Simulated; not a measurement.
# BeNi3: one candidate structure, part 2 of 2

Aim: relax BeNi3 from this start, BiF3 (D0_3) type (Fm-3m, No. 225), and see where it ends.

DFT PBE, scalar-relativistic, plane waves, PAW. Earlier steps stand in the parts before.

### Step 4. The relaxation

input.yaml

```yaml
crystal:
  lattice:
    - [0.0, 2.7237865073, 2.7237865073]
    - [2.7237865073, 0.0, 2.7237865073]
    - [2.7237865073, 2.7237865073, 0.0]
  atoms:
    - { symbol: Be, position: [0.0, 0.0, 0.0] }
    - { symbol: Ni, position: [0.5, 0.5, 0.5] }
    - { symbol: Ni, position: [0.25, 0.25, 0.25] }
    - { symbol: Ni, position: [0.75, 0.75, 0.75] }
basis:
  ecutwfc: 420
kpoints:
  mp_grid: { grid: [14, 14, 14] }
hamiltonian:
  xc: pbe
scf:
  occupations: { method: gaussian, width: 0.1 }
output:
  forces: true
  stress: true
  eigenvalues: true
relax:
  adjacent_minimum: "off"
  f_tol: 0.01
  max_steps: 80
  cell: { stress_tol: 0.05 }
```

Run with:

```bash
dft run input.yaml --threads 1 --pin off --max-ram 2560MiB --backend cpu --events-out ev --progress --plain --runs-dir out
```

Output:

```text
Warning: RAYON_NUM_THREADS=1 ignored (pool sized by the plan → 1); use --threads N
Engine: dft, x86_64-unknown-linux-gnu
Pseudopotentials: kind: paw
Pseudopotential: Be, paw, valence charge 2, recommended cutoff 420 eV (normal), Be.paw
Pseudopotential: Ni, paw, valence charge 18, recommended cutoff 420 eV (normal), Ni.paw
Functional definition: PBE
  parameter kappa = 0.804
  parameter beta = 0.06672455060314922
  exchange = pbe_x(kappa = kappa, mu = beta*pi^2/3)
  correlation = pbe_c(beta = beta)
Crystal: 4 atoms, lattice volume = 40.416 Å³
Basis set: ecut = 420 eV, 749 PW (Γ), exchange–correlation on 54×54×54 points (8 copies of the dense FFT grid, shifted against one another)
Bands: 34, of which v1, the nominal top of the filled ones, is band 28 counted from 1 (27 counted from 0)
Symmetry: 48 space group operations
Space group: Fm-3m (ITA 225), of the structure as read, at distance tolerance 3.4e-5 Å
k-points: 104 of 2744
Non-local potential: Be, projectors of the file, l = 0: 2, l = 1: 2, l = 2: 1
Non-local potential: Ni, projectors of the file, l = 0: 3, l = 1: 2, l = 2: 3, l = 3: 1
PAW form: soft (Blöchl's): semilocal exchange-correlation on the pseudo side does not see the compensation charge
PAW one-centre angular grid: Be, 110 points (default); XC on 64 Gauss nodes
PAW one-centre angular grid: Ni, 590 points (default); XC on 64 Gauss nodes
Initial density: superposition of atomic densities (neutral atoms: chi_scale 0, normalization atom), corrected by the library's trained network
Initial wavefunctions: pseudopotential atomic-orbital guess
Functional: x = pbe(κ = 0.804, μ = 0.2195149727645171), c = pbe(β = 0.06672455060314922)
SCF iter   1: F=—  HF=-17612.428727 eV  |F-HF|=—  |Δ(HF+E_count)|=         —  Δρ=9.37e-3  dr2=1.87e-2  ethr=1.77e-3  ⟨swp⟩=5.3  Hψ=12893  notcnv=0  defer=7
preconditioner: auto → Kerker (q_TF=auto, 2.881 Å⁻¹)  [metal: Δε(μ)=0.026 eV  Ē_g=7.242 eV  σ=0.100 eV  W_gap=0.14  n_scr=14 (ndim 8)  ℏωp=33.0 eV  f_vac=0.001  D(μ)=4.13/eV (n_scr^D=58)]
SCF iter   2: F=—  HF=-17612.427071 eV  |F-HF|=—  |Δ(HF+E_count)|=   1.66e-3  Δρ=4.36e-3  dr2=3.64e-3  ethr=3.33e-5  ⟨swp⟩=2.0  Hψ=4721  notcnv=0  defer=7
SCF iter   3: F=—  HF=-17612.426726 eV  |F-HF|=—  |Δ(HF+E_count)|=   3.45e-4  Δρ=4.87e-4  dr2=7.60e-5  ethr=6.50e-6  ⟨swp⟩=1.1  Hψ=3435  notcnv=0  defer=7
SCF iter   4: F=—  HF=-17612.426746 eV  |F-HF|=—  |Δ(HF+E_count)|=   2.00e-5  Δρ=1.47e-4  dr2=4.59e-6  ethr=1.36e-7  ⟨swp⟩=2.3  Hψ=5569  notcnv=0  defer=7
SCF iter   5: F=—  HF=-17612.426747 eV  |F-HF|=—  |Δ(HF+E_count)|=   1.00e-6  Δρ=8.22e-5  dr2=1.77e-6  ethr=8.20e-9  ⟨swp⟩=2.0  Hψ=5870  notcnv=0  defer=7
SCF iter   6: F=—  HF=-17612.426747 eV  |F-HF|=—  |Δ(HF+E_count)|=   2.48e-7  Δρ=3.03e-5  dr2=2.09e-7  ethr=3.16e-9  ⟨swp⟩=2.0  Hψ=4749  notcnv=0  defer=7
SCF iter   7: F=-17612.426747 eV  HF=-17612.426747 eV  |F-HF|=2.55e-8  |Δ(HF+E_count)|=   2.50e-9  Δρ=8.53e-6  dr2=3.31e-8  ethr=1.79e-10  ⟨swp⟩=7.2  Hψ=14886  notcnv=0
SCF 1 converged in 7 iterations: F = -17612.426747 eV  dr2 = 3.31e-8
relax step   1: F+E_penalty+E_count = -17612.42674692 eV  Δ(F+E_penalty+E_count) = +0.000e0 eV  max|allowed force component| = 6.939e-17 eV/Å  Δτ_max = 0.0000 Å  P = +0.198 GPa  Ω = 40.416 Å³  (7 SCF iters, dr2 threshold 1.00e-7 eV, accepted)
Crystal: 4 atoms, lattice volume = 40.438 Å³
Initial density: handed on by an earlier stage of this run
Initial wavefunctions: those handed on with the density
iter 1 solved again at ethr=6.02e-9 eV; its pass at ethr=3.10e-3 eV (dr2=3.37e-6 eV) is discarded
SCF iter   1: F=—  HF=-17612.426744 eV  |F-HF|=—  |Δ(HF+E_count)|=         —  Δρ=1.03e-4  dr2=3.18e-6  ethr=6.02e-9  ⟨swp⟩=2.1  Hψ=14635  notcnv=0
preconditioner: auto → Kerker (q_TF=auto, 2.880 Å⁻¹)  [metal: Δε(μ)=0.006 eV  Ē_g=7.243 eV  σ=0.100 eV  W_gap=0.03  n_scr=14 (ndim 8)  ℏωp=33.0 eV  f_vac=0.001  D(μ)=4.11/eV (n_scr^D=58)]
SCF iter   2: F=—  HF=-17612.426759 eV  |F-HF|=—  |Δ(HF+E_count)|=   1.49e-5  Δρ=3.22e-5  dr2=4.26e-7  ethr=5.67e-9  ⟨swp⟩=1.0  Hψ=3537  notcnv=0
iter 3 did not close the SCF: its close was put off for the readings that it lacked (scf_convergence_deferred on its scf_iter line)
SCF iter   3: F=-17612.426759 eV  HF=-17612.426759 eV  |F-HF|=2.25e-8  |Δ(HF+E_count)|=   7.96e-8  Δρ=6.87e-6  dr2=3.15e-8  ethr=7.61e-10  ⟨swp⟩=1.1  Hψ=3547  notcnv=0
iter 4 did not close the SCF: its close was put off for the readings that it lacked (scf_convergence_deferred on its scf_iter line)
SCF iter   4: F=-17612.426759 eV  HF=-17612.426759 eV  |F-HF|=9.60e-10  |Δ(HF+E_count)|=   2.42e-9  Δρ=2.73e-6  dr2=2.35e-9  ethr=5.63e-11  ⟨swp⟩=2.0  Hψ=5105  notcnv=0
iter 5 did not close the SCF: its close was put off for the readings that it lacked (scf_convergence_deferred on its scf_iter line)
SCF iter   5: F=-17612.426759 eV  HF=-17612.426759 eV  |F-HF|=2.62e-10  |Δ(HF+E_count)|=  5.35e-10  Δρ=8.20e-7  dr2=3.66e-10  ethr=4.20e-12  ⟨swp⟩=2.0  Hψ=4112  notcnv=0
SCF iter   6: F=-17612.426759 eV  HF=-17612.426759 eV  |F-HF|=3.27e-11  |Δ(HF+E_count)|=  7.28e-11  Δρ=3.33e-7  dr2=3.74e-11  ethr=1.00e-12  ⟨swp⟩=1.9  Hψ=9531  notcnv=0
SCF 2 converged in 6 iterations: F = -17612.426759 eV  dr2 = 3.74e-11
relax step   2: F+E_penalty+E_count = -17612.42675887 eV  Δ(F+E_penalty+E_count) = -1.195e-5 eV  max|allowed force component| = 1.665e-16 eV/Å  Δτ_max = 0.0000 Å  P = +0.093 GPa  Ω = 40.438 Å³  energy of the carried Pulay correction = -8.245e-6 eV  (6 SCF iters, dr2 threshold 9.78e-8 eV, accepted)
Crystal: 4 atoms, lattice volume = 40.458 Å³
iter 1 solved again at ethr=5.02e-9 eV; its pass at ethr=3.10e-3 eV (dr2=2.81e-6 eV) is discarded
SCF iter   1: F=—  HF=-17612.426742 eV  |F-HF|=—  |Δ(HF+E_count)|=         —  Δρ=9.51e-5  dr2=2.65e-6  ethr=5.02e-9  ⟨swp⟩=2.0  Hψ=14615  notcnv=0
preconditioner: auto → Kerker (q_TF=auto, 2.880 Å⁻¹)  [metal: Δε(μ)=0.006 eV  Ē_g=7.240 eV  σ=0.100 eV  W_gap=0.04  n_scr=14 (ndim 8)  ℏωp=33.0 eV  f_vac=0.001  D(μ)=4.11/eV (n_scr^D=58)]
SCF iter   2: F=—  HF=-17612.426757 eV  |F-HF|=—  |Δ(HF+E_count)|=   1.51e-5  Δρ=3.07e-5  dr2=3.58e-7  ethr=4.72e-9  ⟨swp⟩=1.0  Hψ=3537  notcnv=0
iter 3 did not close the SCF: its close was put off for the readings that it lacked (scf_convergence_deferred on its scf_iter line)
SCF iter   3: F=-17612.426757 eV  HF=-17612.426757 eV  |F-HF|=1.38e-8  |Δ(HF+E_count)|=   6.69e-8  Δρ=5.85e-6  dr2=1.97e-8  ethr=6.40e-10  ⟨swp⟩=1.1  Hψ=3547  notcnv=0
iter 4 did not close the SCF: its close was put off for the readings that it lacked (scf_convergence_deferred on its scf_iter line)
SCF iter   4: F=-17612.426757 eV  HF=-17612.426757 eV  |F-HF|=2.04e-10  |Δ(HF+E_count)|=  1.75e-10  Δρ=2.34e-6  dr2=1.33e-9  ethr=3.52e-11  ⟨swp⟩=2.1  Hψ=5171  notcnv=0
iter 5 did not close the SCF: its close was put off for the readings that it lacked (scf_convergence_deferred on its scf_iter line)
SCF iter   5: F=-17612.426757 eV  HF=-17612.426757 eV  |F-HF|=2.00e-10  |Δ(HF+E_count)|=  5.82e-11  Δρ=6.91e-7  dr2=2.55e-10  ethr=2.38e-12  ⟨swp⟩=2.0  Hψ=5373  notcnv=0
SCF iter   6: F=-17612.426757 eV  HF=-17612.426757 eV  |F-HF|=2.91e-11  |Δ(HF+E_count)|=  5.46e-11  Δρ=3.09e-7  dr2=4.20e-11  ethr=1.00e-12  ⟨swp⟩=2.1  Hψ=9825  notcnv=0
SCF 3 converged in 6 iterations: F = -17612.426757 eV  dr2 = 4.20e-11
relax step   3: F+E_penalty+E_count = -17612.42675728 eV  Δ(F+E_penalty+E_count) = +1.586e-6 eV  max|allowed force component| = 3.493e-16 eV/Å  Δτ_max = 0.0000 Å  P = +0.000 GPa  Ω = 40.458 Å³  energy of the carried Pulay correction = -1.559e-5 eV  (6 SCF iters, dr2 threshold 2.17e-8 eV, accepted)
Initial wavefunctions: pseudopotential atomic-orbital guess (no wavefunctions were taken with the density)
iter 1 solved again at ethr=1.33e-7 eV; its pass at ethr=3.10e-3 eV (dr2=7.42e-5 eV) is discarded
SCF iter   1: F=—  HF=-17612.426758 eV  |F-HF|=—  |Δ(HF+E_count)|=         —  Δρ=1.99e-6  dr2=7.95e-10  ethr=1.33e-7  ⟨swp⟩=3.2  Hψ=22319  notcnv=0
eigensolver tolerance schedule: the retry pair's looser diagonalisation over-reported the residual by 93356.94 of it (diagonalisation noise at an unbounded share of the residual, at the tolerance the schedule requests for it); recorded, not acted on — ethr = c·dr2/N_el stays at c = 1.0e-1
preconditioner: auto → Kerker (q_TF=auto, 2.880 Å⁻¹)  [metal: Δε(μ)=0.006 eV  Ē_g=7.239 eV  σ=0.100 eV  W_gap=0.04  n_scr=14 (ndim 8)  ℏωp=33.0 eV  f_vac=0.001  D(μ)=4.11/eV (n_scr^D=58)]
SCF iter   2: F=—  HF=-17612.426773 eV  |F-HF|=—  |Δ(HF+E_count)|=   1.47e-5  Δρ=1.17e-6  dr2=2.77e-10  ethr=1.42e-12  ⟨swp⟩=4.3  Hψ=10199  notcnv=0
SCF iter   3: F=—  HF=-17612.426773 eV  |F-HF|=—  |Δ(HF+E_count)|=  1.20e-10  Δρ=7.37e-7  dr2=1.47e-10  ethr=1.00e-12  ⟨swp⟩=2.2  Hψ=5381  notcnv=0
iter 4 did not close the SCF: its close was put off for the readings that it lacked (scf_convergence_deferred on its scf_iter line)
SCF iter   4: F=-17612.426773 eV  HF=-17612.426773 eV  |F-HF|=1.09e-11  |Δ(HF+E_count)|=  1.09e-11  Δρ=1.35e-7  dr2=3.82e-12  ethr=1.00e-12  ⟨swp⟩=1.0  Hψ=3536  notcnv=0
iter 5 did not close the SCF: its close was put off for the readings that it lacked (scf_convergence_deferred on its scf_iter line)
SCF iter   5: F=-17612.426773 eV  HF=-17612.426773 eV  |F-HF|=0.00e0  |Δ(HF+E_count)|=    0.00e0  Δρ=3.72e-8  dr2=3.10e-13  ethr=1.00e-12  ⟨swp⟩=1.0  Hψ=3536  notcnv=0
iter 6 did not close the SCF: its close was put off for the readings that it lacked (scf_convergence_deferred on its scf_iter line)
SCF iter   6: F=-17612.426773 eV  HF=-17612.426773 eV  |F-HF|=0.00e0  |Δ(HF+E_count)|=    0.00e0  Δρ=1.89e-8  dr2=8.53e-14  ethr=1.00e-12  ⟨swp⟩=1.0  Hψ=3536  notcnv=0
iter 7 did not close the SCF: its close was put off for the readings that it lacked (scf_convergence_deferred on its scf_iter line)
SCF iter   7: F=-17612.426773 eV  HF=-17612.426773 eV  |F-HF|=1.09e-11  |Δ(HF+E_count)|=  7.28e-12  Δρ=6.63e-9  dr2=1.38e-14  ethr=1.00e-12  ⟨swp⟩=1.0  Hψ=3536  notcnv=0
SCF iter   8: F=-17612.426773 eV  HF=-17612.426773 eV  |F-HF|=0.00e0  |Δ(HF+E_count)|=  7.28e-12  Δρ=3.29e-9  dr2=3.44e-15  ethr=1.00e-12  ⟨swp⟩=2.0  Hψ=9170  notcnv=0
SCF 4 converged in 8 iterations: F = -17612.426773 eV  dr2 = 3.44e-15
relax step   4: F+E_penalty+E_count = -17612.42677285 eV  Δ(F+E_penalty+E_count) = -1.557e-5 eV  max|allowed force component| = 2.799e-16 eV/Å  Δτ_max = 0.0000 Å  P = -0.001 GPa  Ω = 40.458 Å³  stress off target by 5.11e-4 GPa  SCF on the basis re-selected at this cell (its energy is not comparable with the rows above)  (8 SCF iters)
basis re-selected at this cell: Δ(F+E_penalty+E_count) = -1.557e-5 eV, ΔP = -0.001 GPa vs the last step (what re-selecting the basis moved, of the pressure what is left beyond the Pulay correction that the steps carried, after the strain that the cell walked since its last selection, with what the two solves' SCF thresholds leave and, on support functions, any second-order correction that the steps lacked; it is no measure of the basis error at this ecutwfc). This SCF's stress stands 5.11e-4 GPa from its target on what of the cell is left free (relax.cell.stress_tol is 5.00e-2 GPa) and its largest allowed force component is 2.80e-16 eV/Å (relax.f_tol is 1.00e-2 eV/Å): within both
SCF converged after 8 iterations
Free energy (F): -17612.426773 eV
Harris-Foulkes:  -17612.426773 eV  (|F-HF|=0.00e0)
Internal energy: -17612.406220 eV  (E = F + TS)
E sigma→0 (E₀):  -17612.416497 eV
Entropy (-TS):   -0.020553 eV (-5.138 meV/atom)
Fermi energy:    15.975716 eV
--- Per-component energies (eV) ---
  E_band       = -934.247807
  E_kinetic    = 869.623166
  E_local      = -11604.261395  (includes V_loc(G=0)·N_el)
  E_nonlocal   = 1913.120962
  E_hartree    = 4909.127014
  E_xc         = -274.575760
  E_vxc        = -349.441007  (∫ρ·V_xc dr)
  E_paw        = -4950.979522  (= ΣΔE_a)
  E_vpaw       = -1581.545171  (= ΣTr[D̂ρ^β])
  E_aug_tail   = 0.001618  (compensation charges beyond the density's cutoff)
  E_ewald      = -8474.462303
  E_smearing   = -0.020553  (= −TS)
  E_closure    = -0.000000  (closes the sum)
  Σ components = -17612.426773   (vs F -17612.426773, Δ=0.00e0)
--- Forces (eV/Å), atoms counted from 1 ---
  atom   1  Be    -0.00000000     0.00000000     0.00000000
  atom   2  Ni     0.00000000    -0.00000000    -0.00000000
  atom   3  Ni     0.00000000    -0.00000000    -0.00000000
  atom   4  Ni    -0.00000000     0.00000000     0.00000000
  max |Σ_I F_I| component: 2.78e-17 eV/Å
--- Stress (GPa, compression-positive) ---
       -0.000511       0.000000      -0.000000
        0.000000      -0.000511       0.000000
       -0.000000       0.000000      -0.000511
  P = ⅓ Tr σ = -0.0005 GPa (-0.005 kbar)
--- Band table (eV; the first three rows and the last of 104) ---
  k-point 0: bands = ["-86.9713", "-86.9428", "-86.8984", "-47.4042", "-47.4042", "-47.4042", "-47.3673", "-47.3673", "-47.3673", "-47.2503", "-47.2503", "-47.2503", "6.6730", "12.4857", "12.4857", "12.6539", "12.6539", "12.6539", "13.5708", "13.5708", "13.5708", "15.4718", "15.4718", "15.4718", "15.5887", "15.5887", "15.7026", "15.7026", "21.8581", "21.8581", "21.8581", "23.3218", "23.3218", "23.3218"]
  k-point 1: bands = ["-86.9706", "-86.9429", "-86.8989", "-47.4069", "-47.4059", "-47.4059", "-47.3659", "-47.3659", "-47.3629", "-47.2520", "-47.2500", "-47.2500", "6.7503", "12.4457", "12.4457", "12.6281", "12.7374", "12.7374", "13.5646", "13.5646", "13.5758", "15.3873", "15.4122", "15.4122", "15.5814", "15.5814", "15.7271", "15.7271", "21.2426", "21.7178", "21.7178", "23.3700", "23.4499", "23.4499"]
  k-point 2: bands = ["-86.9689", "-86.9433", "-86.9004", "-47.4117", "-47.4103", "-47.4103", "-47.3624", "-47.3624", "-47.3537", "-47.2567", "-47.2491", "-47.2491", "6.9806", "12.4085", "12.4085", "12.5559", "12.8964", "12.8964", "13.5514", "13.5514", "13.5616", "15.1724", "15.2734", "15.2734", "15.5648", "15.5648", "15.7599", "15.7599", "20.0338", "21.4483", "21.4483", "23.4158", "23.5535", "23.5535"]
  k-point 103: bands = ["-86.9479", "-86.9472", "-86.9173", "-47.4559", "-47.4225", "-47.4006", "-47.3734", "-47.3274", "-47.3266", "-47.2674", "-47.2548", "-47.2395", "11.1049", "11.2464", "11.6161", "12.1385", "13.4205", "13.4790", "13.4868", "13.7724", "14.0823", "14.2251", "14.8905", "14.8981", "15.5128", "15.6413", "15.6835", "15.7954", "16.1132", "16.3465", "16.3791", "23.9625", "24.6360", "25.6912"]
--- Relaxed structure (3 steps of the walk, 3 accepted, 1 SCFs on fresh bases) ---
  F+E_penalty+E_count = -17612.42677285 eV   max|allowed force component| = 2.799e-16 eV/Å   (the final SCF, on the basis selected at the relaxed cell)
  cell:  # Å, volume = 40.4577 Å³
    - [2.7865315804897756e-35, 2.7247305809030724, 2.7247305809030724]
    - [2.7247305809030724, 3.184607520559748e-36, 2.7247305809030724]
    - [2.7247305809030724, 2.7247305809030724, -1.0349974441819165e-35]
  atoms:
    - { symbol: Be, position: [8.17904372353596e-35, -9.165316478716811e-35, -7.876371921187577e-35] }
    - { symbol: Ni, position: [0.5, 0.5, 0.5] }
    - { symbol: Ni, position: [0.25, 0.25, 0.25] }
    - { symbol: Ni, position: [0.75, 0.75, 0.75] }
```

Run time: 23 s. Hardware: 1 thread of Intel Xeon Platinum 8375C at 2.90GHz (Ice Lake), shared host; peak memory 0.46 GiB.

Relaxation path:

| step | E - E(step 1) (eV/cell) | largest force component (eV/Å) | pressure (GPa) | volume (Å³) |
| --- | --- | --- | --- | --- |
| 1 | 0.0000 | 0.0000 | 0.20 | 40.42 |
| 2 | 0.0000 | 0.0000 | 0.09 | 40.44 |
| 3 | 0.0000 | 0.0000 | 0.00 | 40.46 |
| 4 | 0.0000 | 0.0000 | 0.00 | 40.46 |

Step 1 is the start. Step 4 repeats the geometry before it on a plane-wave basis chosen anew for that cell, so its energy need not be comparable with the rows above.

Lengths and angles in the start's conventional setting:

|  | before | after | change |
| --- | --- | --- | --- |
| a (Å) | 5.448 | 5.449 | 0.0 % |
| b (Å) | 5.448 | 5.449 | 0.0 % |
| c (Å) | 5.448 | 5.449 | 0.0 % |
| volume (Å³/atom) | 10.10 | 10.11 | +0.1 % |
| shortest distance (Å) | 2.359 | 2.360 | 0.0 % |
| space group (0.01 Å) | Fm-3m | Fm-3m | same |

The run keeps the 48 symmetry operations of the start, so it could not have lowered the symmetry.

### Step 5. Results

What follows sums up all 2 parts. Changes of volume or cell count from the first structure of part 1.

Formation energies count from the elements, computed with the same settings in runs not shown here.

```
                          quantity                                                                      value
               cell (conventional)  a = 5.449 Å, b = 5.449 Å, c = 5.449 Å, α = 90.00°, β = 90.00°, γ = 90.00°
                       space group                                                            Fm-3m (No. 225)
                            volume                                                              10.11 Å³/atom
                   gap on the mesh                                                               none (metal)
formation energy from the elements                                                             -0.122 eV/atom
```

The space group stayed Fm-3m, and from the first guess the volume went from 10.69 to 10.11 Å³/atom. With -0.12 eV/atom it lies under the elements, which doesn't yet make it stable against other compounds of them. A spin-polarised run here lost its starting moments, which speaks against magnetism, though one start doesn't rule it out.
